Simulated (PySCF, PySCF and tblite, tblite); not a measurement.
# C5H10N2: a path driven as rotation about a bond, and NMR exchange, part 2 of 2

PySCF and tblite. Atoms count from 0. Earlier steps stand in the parts before.

## 10. Single-point energy: revPBE/pcSseg-1 in chloroform

Job settings and geometry (Å):

```
{"job": {"kind": "sp", "xc": "revPBE", "basis": "pcSseg-1", "solvent": "chloroform", "pop": false}, "charge": 0, "multiplicity": 1}
C      3.215783     0.482031     0.574733
N      2.593263    -0.801925     0.527911
C      1.392083    -1.004202     0.193087
C      0.354409    -0.070842    -0.212437
C     -0.876074    -0.480101    -0.523538
N     -1.954059     0.345298    -0.947867
C     -1.685892     1.089728    -2.169301
H      2.590767     1.334834     0.288743
H      3.578970     0.632491     1.593223
H      4.089356     0.445478    -0.078957
H      1.082424    -2.046655     0.212509
H      0.598303     0.982525    -0.254208
H     -1.129707    -1.534756    -0.478618
H     -2.207021     0.993416    -0.205514
H     -0.853056     1.802383    -2.093377
H     -2.587598     1.635733    -2.442667
H     -1.455778     0.377153    -2.960893
```

Log:

```text
coarse grid: 13760 points
cycle   1  E = -305.7545267228  dE =  6.428e-01  |g| = 5.359e-01  |ddm| = 3.661e+00
cycle   2  E = -305.6660662697  dE =  8.846e-02  |g| = 8.077e-01  |ddm| = 1.692e+00
cycle   3  E = -305.8150721367  dE = -1.490e-01  |g| = 2.627e-01  |ddm| = 1.105e+00
cycle   4  E = -305.8310670723  dE = -1.599e-02  |g| = 6.505e-02  |ddm| = 2.737e-01
cycle   5  E = -305.8320255463  dE = -9.585e-04  |g| = 1.652e-02  |ddm| = 7.656e-02
cycle   6  E = -305.8320773772  dE = -5.183e-05  |g| = 6.087e-03  |ddm| = 2.242e-02
cycle   7  E = -305.8320845211  dE = -7.144e-06  |g| = 2.221e-03  |ddm| = 7.073e-03
final grid: 131744 points
cycle   8  E = -305.8731014066  dE = -5.641e-05  |g| = 1.365e-02  |ddm| = 5.419e-02
cycle   9  E = -305.8730437826  dE =  5.762e-05  |g| = 2.021e-02  |ddm| = 3.046e-02
cycle  10  E = -305.8731451925  dE = -1.014e-04  |g| = 4.424e-03  |ddm| = 1.867e-02
cycle  11  E = -305.8731503983  dE = -5.206e-06  |g| = 6.724e-04  |ddm| = 4.004e-03
cycle  12  E = -305.8731504830  dE = -8.468e-08  |g| = 3.443e-04  |ddm| = 9.741e-04
cycle  13  E = -305.8731505062  dE = -2.319e-08  |g| = 1.254e-04  |ddm| = 3.834e-04
cycle  14  E = -305.8731505099  dE = -3.676e-09  |g| = 2.532e-05  |ddm| = 1.293e-04
cycle  15  E = -305.8731505100  dE = -1.411e-10  |g| = 6.496e-06  |ddm| = 3.132e-05
converged SCF energy = -305.8731505100
```

It took 9 s on 1 thread of Arm Neoverse V1, shared host; peak memory 0.65 GiB.

This run: HOMO -5.08 eV, LUMO -1.97 eV; dipole 2.96 D.

## 11. The path in numbers

Job settings and geometry (Å):

```
{"job": {"smiles": "CN=CC=CNC", "charge": 0, "mult": 1, "motion": "rotation", "what": "enamine", "atoms": [4, 5], "drives": [{"terms": [["t", [3, 4, 5, 6], 0.25], ["t", [3, 4, 5, 13], 0.25], ["t", [12, 4, 5, 6], 0.25], ["t", [12, 4, 5, 13], 0.25]], "by": 180, "n": 12}], "flip": [4, 5], "study": "path", "level": {"kind": "nmr", "xc": "revPBE", "basis": "pcSseg-1", "solvent": "chloroform"}, "fields": [90, 270, 500], "first": 2, "seed": 238, "kind": "path"}, "charge": 0, "multiplicity": 1}
C      3.295120     0.423790     0.064521
N      2.683693    -0.808536     0.484711
C      1.420845    -0.946832     0.485443
C      0.395285    -0.014772     0.103133
C     -0.911372    -0.335839     0.161410
N     -1.938705     0.505765    -0.117014
C     -3.286114     0.049649    -0.329465
H      3.046918     0.671882    -0.972631
H      2.993619     1.265245     0.696694
H      4.375147     0.297822     0.143999
H      1.070118    -1.919537     0.822735
H      0.689714     0.968226    -0.236988
H     -1.213776    -1.318472     0.500809
H     -1.694806     1.385726    -0.547212
H     -3.475241    -0.220997    -1.375625
H     -3.986980     0.834531    -0.043078
H     -3.470463    -0.825622     0.291623
```

Log:

```text
stationary points (kcal/mol above the start)
  n  kind          group   xTB      DFT    lowest mode
  0  minimum      C1       0.00     0.00      61.6
  1  saddle       C1      12.14    13.79    -171.6
  2  saddle       C1      13.32    16.23    -288.3
  3  minimum      C1       0.95    -1.42      69.9

GFN2-xTB energies: T/K, barrier G, reaction G (kcal/mol), k forward, k back (1/s)
 150.00    11.81     1.06      2e-05   0.000708
 200.00    11.90     1.07      0.439       6.49
 250.00    12.02     1.07        182   1.58e+03
 298.15    12.14     1.07   9.07e+03   5.55e+04
 350.00    12.30     1.07   1.86e+05   8.64e+05
 400.00    12.46     1.06   1.65e+06   6.25e+06
 500.00    12.81     1.04   3.55e+07   1.01e+08

revPBE/pcSseg-1 + D3(BJ), IEF-PCM chloroform energies: T/K, barrier G, reaction G (kcal/mol), k forward, k back (1/s)
 150.00    13.45    -1.31   7.87e-08   9.82e-10
 200.00    13.54    -1.30    0.00662   0.000252
 250.00    13.66    -1.30       6.03      0.444
 298.15    13.79    -1.30        496       55.6
 350.00    13.94    -1.30   1.49e+04   2.29e+03
 400.00    14.10    -1.31   1.73e+05   3.33e+04
 500.00    14.46    -1.33    5.5e+06   1.44e+06
```

Barriers by level (kcal/mol; entropies in cal/(mol K)). Zero-point and thermal terms come from xTB in every row. ΔG‡ leaves symmetry out; the rate counts one path and all 2 saddles; effective ΔG‡, where given, is the barrier that would give that rate by Eyring's equation alone:

```csv
level,ΔE‡,with zero-point,ΔH‡,ΔS‡,ΔG‡ (298 K),ΔE of reaction,k at 298 K (1/s),effective ΔG‡
GFN2-xTB,12.14,11.70,11.19,-3.2,12.14,0.95,9.1e+03,12.05
"revPBE/pcSseg-1 + D3(BJ), IEF-PCM chloroform",13.78,13.34,12.83,-3.2,13.79,-1.42,5e+02,13.78
```

Sites that the driver pairs across this motion, and where their lines would merge (no couplings; faster rotations or exchange between molecules can average them sooner):

```csv
nucleus,sites: shielding (ppm),proton frequency (MHz),spread (Hz),coalescence (K),lines at 298 K
¹³C,C6: 145.2; C6 (end): 150.5,500,669,313,–
¹³C,C4: 32.5; C4 (end): 35.0,500,314,302,–
¹⁵N,N1: -40.0; N1 (end): -45.4,500,273,300,–
¹³C,C3: 89.3; C3 (end): 91.1,500,218,297,–
¹H,H13: 27.90; H13 (end): 27.61,500,147,292,–
¹H,H12: 25.48; H12 (end): 25.21,500,137,291,–
¹H,"H14, H15, H16: 28.59; H14, H15, H16 (end): 28.82",500,116,289,–
¹³C,C2: 22.7; C2 (end): 21.9,500,108,288,–
```

Rows that set an atom against itself at the end compare its shielding in the two forms.

## 12. Shieldings, start: BHandHLYP/pcSseg-1 in chloroform

Job settings and geometry (Å):

```
{"job": {"kind": "nmr", "xc": "BHandHLYP", "basis": "pcSseg-1", "solvent": "chloroform", "pop": false}, "charge": 0, "multiplicity": 1}
C      3.295120     0.423790     0.064521
N      2.683693    -0.808536     0.484711
C      1.420845    -0.946832     0.485443
C      0.395285    -0.014772     0.103133
C     -0.911372    -0.335839     0.161410
N     -1.938705     0.505765    -0.117014
C     -3.286114     0.049649    -0.329465
H      3.046918     0.671882    -0.972631
H      2.993619     1.265245     0.696694
H      4.375147     0.297822     0.143999
H      1.070118    -1.919537     0.822735
H      0.689714     0.968226    -0.236988
H     -1.213776    -1.318472     0.500809
H     -1.694806     1.385726    -0.547212
H     -3.475241    -0.220997    -1.375625
H     -3.986980     0.834531    -0.043078
H     -3.470463    -0.825622     0.291623
```

Log:

```text
coarse grid: 13760 points
cycle   1  E = -305.7022495952  dE =  1.116e+00  |g| = 4.048e-01  |ddm| = 3.594e+00
cycle   2  E = -305.7115261275  dE = -9.277e-03  |g| = 4.217e-01  |ddm| = 9.886e-01
cycle   3  E = -305.7501006562  dE = -3.857e-02  |g| = 7.247e-02  |ddm| = 5.384e-01
cycle   4  E = -305.7513320488  dE = -1.231e-03  |g| = 2.880e-02  |ddm| = 8.162e-02
cycle   5  E = -305.7515328217  dE = -2.008e-04  |g| = 6.670e-03  |ddm| = 3.340e-02
cycle   6  E = -305.7515466751  dE = -1.385e-05  |g| = 3.010e-03  |ddm| = 9.353e-03
cycle   7  E = -305.7515495050  dE = -2.830e-06  |g| = 1.396e-03  |ddm| = 4.594e-03
final grid: 131744 points
cycle   8  E = -305.7870324789  dE = -2.085e-05  |g| = 3.881e-03  |ddm| = 2.242e-02
cycle   9  E = -305.7870334602  dE = -9.813e-07  |g| = 3.509e-03  |ddm| = 5.991e-03
cycle  10  E = -305.7870361434  dE = -2.683e-06  |g| = 5.089e-04  |ddm| = 2.546e-03
cycle  11  E = -305.7870362063  dE = -6.287e-08  |g| = 1.701e-04  |ddm| = 5.220e-04
cycle  12  E = -305.7870362141  dE = -7.833e-09  |g| = 3.396e-05  |ddm| = 2.422e-04
cycle  13  E = -305.7870362145  dE = -4.352e-10  |g| = 1.752e-05  |ddm| = 6.375e-05
converged SCF energy = -305.7870362145

GIAO shielding tensors (ppm)
atom      isotropic    diamagn.    paramagn.     s11        s22        s33       span
  0 C      148.354     247.222     -98.867    130.955    135.062    179.047     48.092
  1 N      -46.590     329.373    -375.963   -340.638    -79.914    280.783    621.420
  2 C       16.015     251.590    -235.576   -102.415     35.704    114.755    217.170
  3 C       90.952     258.990    -168.038     13.815     94.243    164.798    150.983
  4 C       23.069     255.551    -232.482    -78.392     25.021    122.577    200.969
  5 N      175.301     327.101    -151.800    106.910    187.347    231.645    124.735
  6 C      150.702     239.637     -88.935    132.226    133.592    186.287     54.062
  7 H       28.912      31.164      -2.251     25.390     28.065     33.283      7.892
  8 H       28.910      30.928      -2.019     25.405     27.977     33.346      7.941
  9 H       28.024      28.349      -0.324     24.014     27.567     32.492      8.478
 10 H       24.419      31.466      -7.048     21.648     23.874     27.735      6.087
 11 H       26.613      36.403      -9.790     23.368     24.559     31.912      8.544
 12 H       25.254      33.962      -8.708     23.013     24.002     28.749      5.736
 13 H       28.270      35.977      -7.707     20.169     29.923     34.718     14.549
 14 H       28.717      26.973       1.744     23.907     26.870     35.374     11.467
 15 H       28.708      26.045       2.664     24.207     26.803     35.116     10.909
 16 H       28.943      27.491       1.452     25.422     27.491     33.917      8.495
```

Run time: 17 s. Hardware: 1 thread of Arm Neoverse V1, shared host; peak memory 0.99 GiB.

In short: HOMO -6.65 eV, LUMO 0.65 eV; dipole 6.68 D.

## 13. Single-point energy, saddle of leg 1: BHandHLYP/pcSseg-1 in chloroform

Job settings and geometry (Å):

```
{"job": {"kind": "sp", "xc": "BHandHLYP", "basis": "pcSseg-1", "solvent": "chloroform", "pop": false}, "charge": 0, "multiplicity": 1}
C      3.165004     0.517683     0.571725
N      2.580004    -0.783416     0.505433
C      1.383357    -1.009464     0.169070
C      0.322874    -0.095079    -0.219250
C     -0.894228    -0.524104    -0.546066
N     -1.929535     0.375187    -0.905087
C     -3.015783     0.377219     0.063811
H      2.513947     1.353057     0.294918
H      3.521207     0.664159     1.593377
H      4.041156     0.514759    -0.079656
H      1.101887    -2.060632     0.172474
H      0.520604     0.965673    -0.251068
H     -1.130547    -1.591689    -0.514788
H     -2.301094     0.114072    -1.816677
H     -3.467443    -0.613942     0.219475
H     -3.786575     1.066589    -0.275666
H     -2.624834     0.729926     1.017975
```

Log:

```text
coarse grid: 13760 points
cycle   1  E = -305.6926344790  dE =  1.040e+00  |g| = 3.836e-01  |ddm| = 3.589e+00
cycle   2  E = -305.7084539970  dE = -1.582e-02  |g| = 3.471e-01  |ddm| = 7.232e-01
cycle   3  E = -305.7322824451  dE = -2.383e-02  |g| = 8.440e-02  |ddm| = 3.870e-01
cycle   4  E = -305.7338255089  dE = -1.543e-03  |g| = 2.814e-02  |ddm| = 8.367e-02
cycle   5  E = -305.7340022638  dE = -1.768e-04  |g| = 7.322e-03  |ddm| = 3.179e-02
cycle   6  E = -305.7340155224  dE = -1.326e-05  |g| = 1.953e-03  |ddm| = 7.815e-03
cycle   7  E = -305.7340166645  dE = -1.142e-06  |g| = 9.947e-04  |ddm| = 2.754e-03
final grid: 131744 points
cycle   8  E = -305.7693976464  dE = -1.870e-05  |g| = 3.299e-03  |ddm| = 1.495e-02
cycle   9  E = -305.7693988202  dE = -1.174e-06  |g| = 2.551e-03  |ddm| = 4.904e-03
cycle  10  E = -305.7694003901  dE = -1.570e-06  |g| = 3.288e-04  |ddm| = 2.073e-03
cycle  11  E = -305.7694004138  dE = -2.369e-08  |g| = 1.523e-04  |ddm| = 3.724e-04
cycle  12  E = -305.7694004196  dE = -5.770e-09  |g| = 2.226e-05  |ddm| = 1.656e-04
cycle  13  E = -305.7694004197  dE = -1.569e-10  |g| = 9.121e-06  |ddm| = 3.845e-05
converged SCF energy = -305.7694004197
```

Wall time 8.5 s (1 thread of Arm Neoverse V1, shared host); peak memory 0.65 GiB.

Key values: HOMO -8.08 eV, LUMO 0.12 eV; dipole 3.27 D.

## 14. Shieldings, end: BHandHLYP/pcSseg-1 in chloroform

Job settings and geometry (Å):

```
{"job": {"kind": "nmr", "xc": "BHandHLYP", "basis": "pcSseg-1", "solvent": "chloroform", "pop": false}, "charge": 0, "multiplicity": 1}
C      2.757300     0.529051     0.885881
N      2.602570    -0.649255     0.075248
C      1.466257    -0.985509    -0.382127
C      0.187809    -0.346106    -0.217094
C     -0.926891    -0.859762    -0.771178
N     -2.175028    -0.318169    -0.740375
C     -2.497369     0.824223     0.076380
H      2.421310     1.434216     0.369201
H      2.202929     0.448842     1.826561
H      3.818024     0.631686     1.116029
H      1.467688    -1.892993    -0.981846
H      0.145910     0.557838     0.369591
H     -0.859938    -1.773744    -1.348300
H     -2.941315    -0.928013    -0.973132
H     -2.388510     0.613870     1.146849
H     -3.523767     1.125645    -0.120594
H     -1.836378     1.652398    -0.181855
```

Log:

```text
coarse grid: 13760 points
cycle   1  E = -305.7050529370  dE =  1.111e+00  |g| = 4.003e-01  |ddm| = 3.597e+00
cycle   2  E = -305.7155144474  dE = -1.046e-02  |g| = 4.100e-01  |ddm| = 9.563e-01
cycle   3  E = -305.7517530424  dE = -3.624e-02  |g| = 7.305e-02  |ddm| = 5.112e-01
cycle   4  E = -305.7529715297  dE = -1.218e-03  |g| = 2.953e-02  |ddm| = 8.084e-02
cycle   5  E = -305.7531817652  dE = -2.102e-04  |g| = 6.599e-03  |ddm| = 3.363e-02
cycle   6  E = -305.7531950434  dE = -1.328e-05  |g| = 2.958e-03  |ddm| = 9.215e-03
cycle   7  E = -305.7531977110  dE = -2.668e-06  |g| = 1.332e-03  |ddm| = 4.258e-03
final grid: 131744 points
cycle   8  E = -305.7890774247  dE = -2.084e-05  |g| = 3.781e-03  |ddm| = 1.931e-02
cycle   9  E = -305.7890784164  dE = -9.917e-07  |g| = 3.411e-03  |ddm| = 5.757e-03
cycle  10  E = -305.7890809828  dE = -2.566e-06  |g| = 4.646e-04  |ddm| = 2.484e-03
cycle  11  E = -305.7890810360  dE = -5.328e-08  |g| = 1.900e-04  |ddm| = 4.959e-04
cycle  12  E = -305.7890810458  dE = -9.749e-09  |g| = 3.684e-05  |ddm| = 2.472e-04
cycle  13  E = -305.7890810464  dE = -5.812e-10  |g| = 1.845e-05  |ddm| = 8.236e-05
converged SCF energy = -305.7890810464

GIAO shielding tensors (ppm)
atom      isotropic    diamagn.    paramagn.     s11        s22        s33       span
  0 C      148.124     247.771     -99.647    130.796    134.996    178.580     47.783
  1 N      -51.900     329.454    -381.354   -350.526    -85.044    279.868    630.394
  2 C       15.449     249.805    -234.356   -102.615     35.073    113.888    216.503
  3 C       91.952     260.247    -168.295     18.043     80.308    177.506    159.463
  4 C       26.142     252.867    -226.725    -79.286     22.597    135.113    214.400
  5 N      176.420     325.238    -148.817    115.038    198.632    215.590    100.552
  6 C      155.398     245.332     -89.934    132.102    151.395    182.696     50.594
  7 H       28.817      31.511      -2.694     25.241     28.170     33.042      7.801
  8 H       28.843      31.431      -2.588     25.399     27.918     33.212      7.813
  9 H       27.950      28.714      -0.764     23.924     27.484     32.442      8.518
 10 H       24.346      30.467      -6.121     21.490     23.965     27.583      6.093
 11 H       26.828      36.872     -10.044     23.203     24.245     33.037      9.834
 12 H       24.999      31.893      -6.894     22.764     24.438     27.796      5.032
 13 H       28.008      30.661      -2.653     19.776     27.719     36.529     16.753
 14 H       29.182      30.238      -1.056     25.474     26.665     35.407      9.933
 15 H       28.799      27.390       1.408     24.286     27.145     34.965     10.679
 16 H       28.998      30.698      -1.700     25.453     27.177     34.364      8.911
```

Wall time 18 s (1 thread of Arm Neoverse V1, shared host); peak memory 0.88 GiB.

In short: HOMO -6.78 eV, LUMO 0.68 eV; dipole 6.53 D.

## 15. Single-point energy: BHandHLYP/pcSseg-1 in chloroform

Job settings and geometry (Å):

```
{"job": {"kind": "sp", "xc": "BHandHLYP", "basis": "pcSseg-1", "solvent": "chloroform", "pop": false}, "charge": 0, "multiplicity": 1}
C      3.215783     0.482031     0.574733
N      2.593263    -0.801925     0.527911
C      1.392083    -1.004202     0.193087
C      0.354409    -0.070842    -0.212437
C     -0.876074    -0.480101    -0.523538
N     -1.954059     0.345298    -0.947867
C     -1.685892     1.089728    -2.169301
H      2.590767     1.334834     0.288743
H      3.578970     0.632491     1.593223
H      4.089356     0.445478    -0.078957
H      1.082424    -2.046655     0.212509
H      0.598303     0.982525    -0.254208
H     -1.129707    -1.534756    -0.478618
H     -2.207021     0.993416    -0.205514
H     -0.853056     1.802383    -2.093377
H     -2.587598     1.635733    -2.442667
H     -1.455778     0.377153    -2.960893
```

Log:

```text
coarse grid: 13760 points
cycle   1  E = -305.6882609437  dE =  1.037e+00  |g| = 3.799e-01  |ddm| = 3.579e+00
cycle   2  E = -305.7041019935  dE = -1.584e-02  |g| = 3.427e-01  |ddm| = 7.125e-01
cycle   3  E = -305.7272177328  dE = -2.312e-02  |g| = 8.600e-02  |ddm| = 3.806e-01
cycle   4  E = -305.7288307974  dE = -1.613e-03  |g| = 2.670e-02  |ddm| = 8.187e-02
cycle   5  E = -305.7289888099  dE = -1.580e-04  |g| = 7.180e-03  |ddm| = 3.021e-02
cycle   6  E = -305.7290016632  dE = -1.285e-05  |g| = 1.816e-03  |ddm| = 7.691e-03
cycle   7  E = -305.7290026560  dE = -9.928e-07  |g| = 9.278e-04  |ddm| = 2.596e-03
final grid: 131744 points
cycle   8  E = -305.7648875981  dE = -1.997e-05  |g| = 3.397e-03  |ddm| = 1.805e-02
cycle   9  E = -305.7648888759  dE = -1.278e-06  |g| = 2.595e-03  |ddm| = 5.255e-03
cycle  10  E = -305.7648905003  dE = -1.624e-06  |g| = 3.262e-04  |ddm| = 2.169e-03
cycle  11  E = -305.7648905228  dE = -2.255e-08  |g| = 1.523e-04  |ddm| = 3.824e-04
cycle  12  E = -305.7648905286  dE = -5.801e-09  |g| = 2.427e-05  |ddm| = 1.730e-04
cycle  13  E = -305.7648905288  dE = -1.839e-10  |g| = 8.943e-06  |ddm| = 3.918e-05
converged SCF energy = -305.7648905288
```

It took 8.8 s on 1 thread of Arm Neoverse V1, shared host; peak memory 0.65 GiB.

In short: HOMO -8.03 eV, LUMO 0.03 eV; dipole 3.12 D.

## 16. Second level: BHandHLYP/pcSseg-1 + D3(BJ), IEF-PCM chloroform

Job settings and geometry (Å):

```
{"job": {"smiles": "CN=CC=CNC", "charge": 0, "mult": 1, "motion": "rotation", "what": "enamine", "atoms": [4, 5], "drives": [{"terms": [["t", [3, 4, 5, 6], 0.25], ["t", [3, 4, 5, 13], 0.25], ["t", [12, 4, 5, 6], 0.25], ["t", [12, 4, 5, 13], 0.25]], "by": 180, "n": 12}], "flip": [4, 5], "study": "path", "level": {"kind": "nmr", "xc": "BHandHLYP", "basis": "pcSseg-1", "solvent": "chloroform", "wide": true}, "fields": [90, 270, 500], "first": 2, "seed": 238, "kind": "pathvar"}, "charge": 0, "multiplicity": 1}
C      3.295120     0.423790     0.064521
N      2.683693    -0.808536     0.484711
C      1.420845    -0.946832     0.485443
C      0.395285    -0.014772     0.103133
C     -0.911372    -0.335839     0.161410
N     -1.938705     0.505765    -0.117014
C     -3.286114     0.049649    -0.329465
H      3.046918     0.671882    -0.972631
H      2.993619     1.265245     0.696694
H      4.375147     0.297822     0.143999
H      1.070118    -1.919537     0.822735
H      0.689714     0.968226    -0.236988
H     -1.213776    -1.318472     0.500809
H     -1.694806     1.385726    -0.547212
H     -3.475241    -0.220997    -1.375625
H     -3.986980     0.834531    -0.043078
H     -3.470463    -0.825622     0.291623
```

Log:

```text
stationary points (kcal/mol above the start)
  n  kind          group   xTB      DFT    lowest mode
  0  minimum      C1       0.00     0.00      61.6
  1  saddle       C1      12.14    11.04    -171.6
  2  saddle       C1      13.32    13.64    -288.3
  3  minimum      C1       0.95    -1.65      69.9

GFN2-xTB energies: T/K, barrier G, reaction G (kcal/mol), k forward, k back (1/s)
 150.00    11.81     1.06      2e-05   0.000708
 200.00    11.90     1.07      0.439       6.49
 250.00    12.02     1.07        182   1.58e+03
 298.15    12.14     1.07   9.07e+03   5.55e+04
 350.00    12.30     1.07   1.86e+05   8.64e+05
 400.00    12.46     1.06   1.65e+06   6.25e+06
 500.00    12.81     1.04   3.55e+07   1.01e+08

revPBE/pcSseg-1 + D3(BJ), IEF-PCM chloroform energies: T/K, barrier G, reaction G (kcal/mol), k forward, k back (1/s)
 150.00    13.45    -1.31   7.87e-08   9.82e-10
 200.00    13.54    -1.30    0.00662   0.000252
 250.00    13.66    -1.30       6.03      0.444
 298.15    13.79    -1.30        496       55.6
 350.00    13.94    -1.30   1.49e+04   2.29e+03
 400.00    14.10    -1.31   1.73e+05   3.33e+04
 500.00    14.46    -1.33    5.5e+06   1.44e+06

BHandHLYP/pcSseg-1 + D3(BJ), IEF-PCM chloroform energies: T/K, barrier G, reaction G (kcal/mol), k forward, k back (1/s)
 150.00    10.70    -1.54   0.000794   4.55e-06
 200.00    10.80    -1.53       6.66      0.141
 250.00    10.91    -1.53   1.52e+03       70.1
 298.15    11.04    -1.53   5.11e+04   3.86e+03
 350.00    11.19    -1.53   7.69e+05   8.47e+04
 400.00    11.35    -1.54   5.45e+06   7.82e+05
 500.00    11.71    -1.57   8.62e+07   1.78e+07
```

Barriers by level (kcal/mol; entropies in cal/(mol K)). Zero-point and thermal terms come from xTB in every row. ΔG‡ leaves symmetry out; the rate counts one path and all 2 saddles; effective ΔG‡, where given, is the barrier that would give that rate by Eyring's equation alone:

```csv
level,ΔE‡,with zero-point,ΔH‡,ΔS‡,ΔG‡ (298 K),ΔE of reaction,k at 298 K (1/s),effective ΔG‡
GFN2-xTB,12.14,11.70,11.19,-3.2,12.14,0.95,9.1e+03,12.05
"revPBE/pcSseg-1 + D3(BJ), IEF-PCM chloroform",13.78,13.34,12.83,-3.2,13.79,-1.42,5e+02,13.78
"BHandHLYP/pcSseg-1 + D3(BJ), IEF-PCM chloroform",11.04,10.59,10.09,-3.2,11.04,-1.65,5.1e+04,11.03
```

## 17. Outcome

This closing draws on all 2 parts.

| quantity | value |
| --- | --- |
| barrier (revPBE/pcSseg-1 + D3(BJ), IEF-PCM chloroform) | ΔE‡ 13.8, ΔG‡(298 K) 13.8 kcal/mol |
| barrier (GFN2-xTB) | ΔE‡ 12.1 kcal/mol |
| rate at 298 K | 5e+02 s⁻¹ |
| end of the path | -1.4 kcal/mol from the start |

In words: The barrier is 13.8 kcal/mol at the DFT level (xTB: 12.1); with thermal terms and the count of paths the DFT value gives a rate of 5e+02 s⁻¹ at 298 K. An error of 1.4 kcal/mol changes that rate tenfold. BHandHLYP/pcSseg-1 + D3(BJ), IEF-PCM chloroform moves the barrier from 13.8 to 11.0 kcal/mol.
